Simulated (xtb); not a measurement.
# CH8Ge2S (SMILES [GeH3][CH2][S][GeH3]): GFN1-xTB

Aim: the vertical singlet–triplet gap of CH8Ge2S at GFN1-xTB, from 2 runs. 

Program for the calculation: xtb 6.7.1.

12 further runs of the same task are left out: 12 set aside as unsound or not needed.

## 1. Starting point

CH8Ge2S: 12 atoms, total charge 0, spin state singlet. As SMILES, `[GeH3][CH2][S][GeH3]`. Geometry: a GFN2-xTB relaxation, a rough one for these elements and not checked as a minimum. This is one conformer, not always the lowest.

Bond lengths: Ge1–C2 1.968 Å, C2–S3 1.834 Å, S3–Ge4 2.192 Å, Ge1–H5 1.489 Å, Ge1–H6 1.489 Å, Ge1–H7 1.497 Å, C2–H8 1.090 Å, C2–H9 1.090 Å, Ge4–H10 1.506 Å, Ge4–H11 1.494 Å, Ge4–H12 1.506 Å. Some angles: Ge1–C2–S3 107.9°, C2–S3–Ge4 97.5°, Ge1–C2–H8 111.2°, Ge1–C2–H9 111.2°, S3–C2–H8 108.8°, S3–C2–H9 108.8°, C2–Ge1–H5 109.9°, C2–Ge1–H6 109.9°, C2–Ge1–H7 109.6°, S3–Ge4–H10 110.1°.

## 2. Energy and forces at GFN1-xTB

The input, .CHRG:

```
0
```

The input, .UHF:

```
0
```

The input, start.xyz:

```xyz
12

Ge    -0.60807     2.29466     0.17089
C     -0.48778     0.34661    -0.08372
S      1.23140    -0.16805     0.29652
Ge     0.97690    -2.31391    -0.07340
H      0.34328     2.98539    -0.74261
H     -0.27167     2.64356     1.57861
H     -2.00056     2.75567    -0.12957
H     -1.16849    -0.18139     0.58423
H     -0.71875     0.06786    -1.11195
H      0.52000    -2.54430    -1.48956
H      2.27367    -3.01533     0.16883
H     -0.08992    -2.87077     0.83173
```

Launch:

```sh
$ xtb start.xyz --grad --gfn 1 > xtb.out
```

Output:

```text
* xtb version 6.7.1
[...]
          :  # basis functions                  50          :
[...]
          :  # electrons                        26          :
[...]
          :  Hamiltonian                  GFN1-xTB          :
[...]
          :  net charge                          0          :
          :  unpaired electrons                  0          :
[...]
   *** convergence criteria satisfied after 12 iterations ***
[...]
         ::                     SUMMARY                     ::
         :::::::::::::::::::::::::::::::::::::::::::::::::::::
         :: total energy             -13.478381283989 Eh    ::
         :: gradient norm              0.016127081095 Eh/a0 ::
         :: HOMO-LUMO gap              5.163883956601 eV    ::
         ::.................................................::
         :: SCC energy               -13.573765509845 Eh    ::
         :: -> electrostatic           0.034280831987 Eh    ::
         :: repulsion energy           0.099974893321 Eh    ::
         :: dispersion energy         -0.004590667465 Eh    ::
         :: halogen bond corr.         0.000000000000 Eh    ::
         :: add. restraining           0.000000000000 Eh    ::
         :: total charge               0.000000000000 e     ::
         :::::::::::::::::::::::::::::::::::::::::::::::::::::
[...]
        13        2.0000           -0.4402262             -11.9792 (HOMO)
        14                         -0.2504570              -6.8153 (LUMO)
[...]
     #   Z sym  total        # sym  WBO       # sym  WBO       # sym  WBO
 ---------------------------------------------------------------------------
     1  32      3.991 --     2      0.970     6      0.919     5      0.919
                             7      0.912     3      0.154
     2   6      3.944 --     1      0.970     9      0.951     8      0.951
                             3      0.943
     3  16      2.441 --     4      1.257     2      0.943     1      0.154
     4  32      4.111 --     3      1.257    12      0.920    10      0.920
                            11      0.914
     5   1      0.995 --     1      0.919
     6   1      0.995 --     1      0.919
     7   1      0.990 --     1      0.912
     8   1      1.005 --     2      0.951
     9   1      1.005 --     2      0.951
    10   1      0.997 --     4      0.920
[...]
          | TOTAL ENERGY              -13.478381283989 Eh   |
          | GRADIENT NORM               0.016127081095 Eh/α |
          | HOMO-LUMO GAP               5.163883956601 eV   |
           -------------------------------------------------
[...]
```

Standard error:

```text
normal termination of xtb
```

It took 0.026 s on 1 thread of Arm Neoverse V2, shared host.

## 3. The triplet

The input, xcontrol:

```
$chrg 0
$spin 2
$end
```

The input, struc.xyz:

```xyz
12
CH8Ge2S
Ge    -0.60807     2.29466     0.17089
C     -0.48778     0.34661    -0.08372
S      1.23140    -0.16805     0.29652
Ge     0.97690    -2.31391    -0.07340
H      0.34328     2.98539    -0.74261
H     -0.27167     2.64356     1.57861
H     -2.00056     2.75567    -0.12957
H     -1.16849    -0.18139     0.58423
H     -0.71875     0.06786    -1.11195
H      0.52000    -2.54430    -1.48956
H      2.27367    -3.01533     0.16883
H     -0.08992    -2.87077     0.83173
```

Launch:

```sh
$ xtb struc.xyz -I xcontrol --gfn 1 --json --grad | tee struc.out
```

Output:

```text
* xtb version 6.7.1
[...]
          :  # basis functions                  50          :
[...]
          :  # electrons                        26          :
[...]
          :  Hamiltonian                  GFN1-xTB          :
[...]
          :  net charge                          0          :
          :  unpaired electrons                  2          :
[...]
   *** convergence criteria satisfied after 17 iterations ***
[...]
         ::                     SUMMARY                     ::
         :::::::::::::::::::::::::::::::::::::::::::::::::::::
         :: total energy             -13.277887615316 Eh    ::
         :: gradient norm              0.060998086116 Eh/a0 ::
         :: HOMO-LUMO gap              0.139786592621 eV    ::
         ::.................................................::
         :: SCC energy               -13.373271841172 Eh    ::
         :: -> electrostatic           0.026154140312 Eh    ::
         :: repulsion energy           0.099974893321 Eh    ::
         :: dispersion energy         -0.004590667465 Eh    ::
         :: halogen bond corr.         0.000000000000 Eh    ::
         :: add. restraining           0.000000000000 Eh    ::
         :: total charge               0.000000000000 e     ::
         :::::::::::::::::::::::::::::::::::::::::::::::::::::
[...]
        14        0.9369           -0.2384886              -6.4896 (HOMO)
        15        0.0624           -0.2333515              -6.3498 (LUMO)
[...]
     #   Z sym  total        # sym  WBO       # sym  WBO       # sym  WBO
 ---------------------------------------------------------------------------
     1  32      3.935 --     6      0.917     5      0.917     7      0.908
                             2      0.880     3      0.154
     2   6      3.692 --     8      0.921     9      0.919     1      0.880
                             3      0.855
     3  16      2.353 --     4      1.199     2      0.855     1      0.154
     4  32      4.083 --     3      1.199    11      0.911    12      0.898
                            10      0.898
     5   1      0.984 --     1      0.917
     6   1      0.984 --     1      0.917
     7   1      0.977 --     1      0.908
     8   1      1.021 --     2      0.921
     9   1      1.021 --     2      0.919
    10   1      0.976 --     4      0.898
[...]
          | TOTAL ENERGY              -13.277887615316 Eh   |
          | GRADIENT NORM               0.060998086116 Eh/α |
          | HOMO-LUMO GAP               0.139786592621 eV   |
           -------------------------------------------------
[...]
```

Standard error:

```text
normal termination of xtb
```

Wall time 0.034 s (1 thread of Arm Neoverse V2, shared host).

## 4. Summary of results

At GFN1-xTB:

```
                                        quantity          value
                           singlet: total energy   -13.47838 Eh
                          singlet: dipole moment         1.60 D
                            singlet: HOMO energy      -11.98 eV
                            singlet: LUMO energy       -6.82 eV
                          singlet: HOMO–LUMO gap        5.16 eV
                      singlet: dispersion energy  -12.05 kJ/mol
               singlet: largest force on an atom     0.454 eV/Å
                           triplet: total energy   -13.27789 Eh
                          triplet: dipole moment         1.97 D
            triplet: HOMO energy (partly filled)       -6.49 eV
                            triplet: LUMO energy       -6.35 eV
                      triplet: dispersion energy  -12.05 kJ/mol
               triplet: largest force on an atom     2.225 eV/Å
vertical energy of the triplet above the singlet       5.456 eV
```

In words: The method runs without spin polarisation, so open shells lack the exchange term that lowers high spin: such gaps come out too high and can have the wrong sign. The largest force (singlet) is 0.45 eV/Å: the shape isn't a stationary point for this species at this level. At this shape the triplet lies 5.46 eV (526 kJ/mol) above the singlet. Mulliken charges (singlet) run from -0.08 on S3 to +0.16 on Ge4. Mulliken charges (triplet) run from -0.08 on C2 to +0.15 on Ge4.
